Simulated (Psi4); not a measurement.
# GeSiH5 (SMILES [SiH2][GeH3]) at UPBE/may-cc-pVTZ (density fitting with def2-universal-jkfit, sweep point 7)

Aim: the vertical ionisation energy of GeSiH5 at UPBE/may-cc-pVTZ (density fitting with def2-universal-jkfit, sweep point 7), from 2 runs. 

Program for the calculation: Psi4 1.11.

### 1 The system as given

GeSiH5 has 7 atoms, charge 0, and is taken as a doublet. As SMILES, `[SiH2][GeH3]`. The shape is that of a PBE0-D4/def2-TZVP optimisation.

Bond lengths: Si1–Ge2 2.370 Å, Si1–H3 1.489 Å, Si1–H4 1.489 Å, Ge2–H5 1.537 Å, Ge2–H6 1.541 Å, Ge2–H7 1.537 Å. Angles: Si1–Ge2–H5 109.6°, Si1–Ge2–H6 112.0°, Si1–Ge2–H7 109.7°, Ge2–Si1–H3 113.4°, Ge2–Si1–H4 113.3°, H5–Ge2–H6 108.4°, H5–Ge2–H7 108.7°, H6–Ge2–H7 108.4°, H3–Si1–H4 109.6°.

### 2 A single-point energy at UPBE/may-cc-pVTZ (density fitting with def2-universal-jkfit, sweep point 7)

calc.py reads:

```python
import psi4

psi4.set_memory('1600 MB')
psi4.set_num_threads(1)
psi4.set_output_file('geh5si.out', False)

mol = psi4.geometry("""
0 2
Si    -0.094700    -1.423600    -0.163400
Ge     0.288700     0.914700    -0.097700
H      0.173200    -2.103400     1.133900
H     -1.456400    -1.784700    -0.645400
H      0.037100     1.517100    -1.489000
H     -0.633800     1.622900     0.913200
H      1.746900     1.189100     0.302700
units angstrom
symmetry c1
""")

psi4.set_options({
    'basis': 'may-cc-pVTZ',
    'reference': 'uks',
    'puream': True,
    'scf_type': 'df',
    'dft_radial_points': 99,
    'dft_spherical_points': 590,
    'maxiter': 100,
    'df_basis_scf': 'def2-universal-jkfit',
})

result = psi4.energy("pbe")
print(f'total energy {result:.8f} hartree = {result * 27.211386:.5f} eV')
```

The run is started by

```console
$ python calc.py
```

geh5si.out, shortened:

```text
[...]
  Running in c1 symmetry.
[...]
  Nuclear repulsion =  161.873842239471173
[...]
  Multiplicity = 2
[...]
  Nalpha       = 26
  Nbeta        = 25
[...]
    Number of basis functions: 155
[...]
   @DF-UKS iter   1: -2367.38396489575825   -1.56098e+00   1.55650e-02 ADIIS/DIIS
[...]
   @DF-UKS iter  10: -2369.01366093662364   -2.41716e-08   3.64691e-07 DIIS
[...]
   @S^2 Observed:                7.535804404E-01
[...]
    Orbital Energies [Eh]
    ---------------------
    Alpha Occupied:
       1A   -397.070931     2A    -65.439866     3A    -49.180000
       4A    -43.792949     5A    -43.792537     6A    -43.792516
       7A     -5.974210     8A     -5.067953     9A     -4.188975
      10A     -4.188070    11A     -4.188059    12A     -3.482693
      13A     -3.477275    14A     -3.476939    15A     -1.096105
      16A     -1.095999    17A     -1.095419    18A     -1.093710
      19A     -1.093597    20A     -0.526763    21A     -0.458392
      22A     -0.328848    23A     -0.314471    24A     -0.303002
      25A     -0.276650    26A     -0.192200
    Alpha Virtual:
[...]
  @DF-UKS Final Energy: -2369.01366093662364
   => Energetics <=
    Nuclear Repulsion Energy =            161.8738422394711733
    One-Electron Energy =               -3621.0579226881823161
    Two-Electron Energy =                1191.3994702946361031
    DFT Exchange-Correlation Energy =    -101.2290507825487822
    Empirical Dispersion Energy =           0.0000000000000000
    VV10 Nonlocal Energy =                  0.0000000000000000
    Total Energy =                      -2369.0136609366236371
  UHF NO Occupations:
  HONO-2 :   24  A 1.9996505
  HONO-1 :   25  A 1.9989140
[...]
 Multipole Moments:
 ------------------------------------------------------------------------------------
     Multipole            Electronic (a.u.)      Nuclear  (a.u.)        Total (a.u.)
 ------------------------------------------------------------------------------------
 L = 1.  Multiply by 2.5417464519 to convert [e a0] to [Debye]
 Dipole X            :          2.0228103           -2.0235143           -0.0007040
 Dipole Y            :          6.9943398           -6.9605561            0.0337836
 Dipole Z            :         -0.6017142            0.6092153            0.0075011
 Magnitude           :                                                    0.0346135
[...]
```

The script printed:

```text
total energy -2369.01366094 hartree = -64464.14517 eV
```

Wall time 28 s (1 thread of AMD EPYC 9R45 (Zen 5), shared host); peak memory 1.4 GiB.

### 3 The singlet cation

geh5si.py reads:

```python
import psi4

psi4.set_memory('1600 MB')
psi4.set_num_threads(1)
psi4.core.set_output_file('psi4.out', False)

molecule = psi4.geometry("""
1 1
Si    -0.094700    -1.423600    -0.163400
Ge     0.288700     0.914700    -0.097700
H      0.173200    -2.103400     1.133900
H     -1.456400    -1.784700    -0.645400
H      0.037100     1.517100    -1.489000
H     -0.633800     1.622900     0.913200
H      1.746900     1.189100     0.302700
symmetry c1
""")

options = {'basis': 'may-cc-pVTZ', 'puream': True, 'scf_type': 'df', 'dft_radial_points': 99, 'dft_spherical_points': 590, 'df_basis_scf': 'def2-universal-jkfit'}
psi4.set_options(options)

result = psi4.energy("pbe")
print(f'pbe energy: {result:.10f} Eh')
```

The run is started by

```console
$ python geh5si.py
```

psi4.out, shortened:

```text
[...]
  Running in c1 symmetry.
[...]
  Nuclear repulsion =  161.873842239471173
[...]
  Multiplicity = 1
[...]
  Nalpha       = 25
  Nbeta        = 25
[...]
    Number of basis functions: 155
[...]
   @DF-RKS iter   1: -2367.13023287150281   -1.30725e+00   1.54281e-02 DIIS/ADIIS
[...]
   @DF-RKS iter  10: -2368.70929342756108   -1.78460e-07   3.60679e-07 DIIS
[...]
    Orbital Energies [Eh]
    ---------------------
    Doubly Occupied:
       1A   -397.275855     2A    -65.729248     3A    -49.384907
       4A    -43.998629     5A    -43.997258     6A    -43.996884
       7A     -6.178665     8A     -5.352614     9A     -4.395856
      10A     -4.391784    11A     -4.390672    12A     -3.772388
      13A     -3.759058    14A     -3.758936    15A     -1.301721
      16A     -1.301379    17A     -1.299866    18A     -1.297010
      19A     -1.296508    20A     -0.745052    21A     -0.676213
      22A     -0.554847    23A     -0.512700    24A     -0.491465
      25A     -0.490984
[...]
  @DF-RKS Final Energy: -2368.70929342756108
   => Energetics <=
    Nuclear Repulsion Energy =            161.8738422394711733
    One-Electron Energy =               -3609.6681781268339364
    Two-Electron Energy =                1180.0395173007168523
    DFT Exchange-Correlation Energy =    -100.9544748409154806
    Empirical Dispersion Energy =           0.0000000000000000
    VV10 Nonlocal Energy =                  0.0000000000000000
    Total Energy =                      -2368.7092934275610787
[...]
 Multipole Moments:
 ------------------------------------------------------------------------------------
     Multipole            Electronic (a.u.)      Nuclear  (a.u.)        Total (a.u.)
 ------------------------------------------------------------------------------------
 L = 1.  Multiply by 2.5417464519 to convert [e a0] to [Debye]
 Dipole X            :          1.7718735           -2.0235143           -0.2516409
 Dipole Y            :          5.0907184           -6.9605561           -1.8698378
 Dipole Z            :         -0.7087874            0.6092153           -0.0995720
 Magnitude           :                                                    1.8893202
[...]
```

The script printed:

```text
pbe energy: -2368.7092934276 Eh
```

Wall time 18 s (1 thread of AMD EPYC 9R45 (Zen 5), shared host); peak memory 1.4 GiB.

### 4 Outcome

Level: UPBE/may-cc-pVTZ (density fitting with def2-universal-jkfit, sweep point 7).

```
                                          quantity           value
                      doublet GeSiH5: total energy  -2369.01366 Eh
                     doublet GeSiH5: dipole moment          0.09 D
doublet GeSiH5: HOMO energy (highest over α and β)        -5.23 eV
 doublet GeSiH5: LUMO energy (lowest over α and β)        -3.61 eV
                              doublet GeSiH5: ⟨S²⟩           0.754
                      singlet cation: total energy  -2368.70929 Eh
                       singlet cation: HOMO energy       -13.36 eV
                       singlet cation: LUMO energy       -11.15 eV
                     singlet cation: HOMO–LUMO gap         2.21 eV
vertical ionisation energy (to the singlet cation)        8.282 eV
```

The vertical ionisation energy comes to 8.28 eV (191 kcal/mol). Only the singlet of the ionised species was computed; a triplet could lie lower.
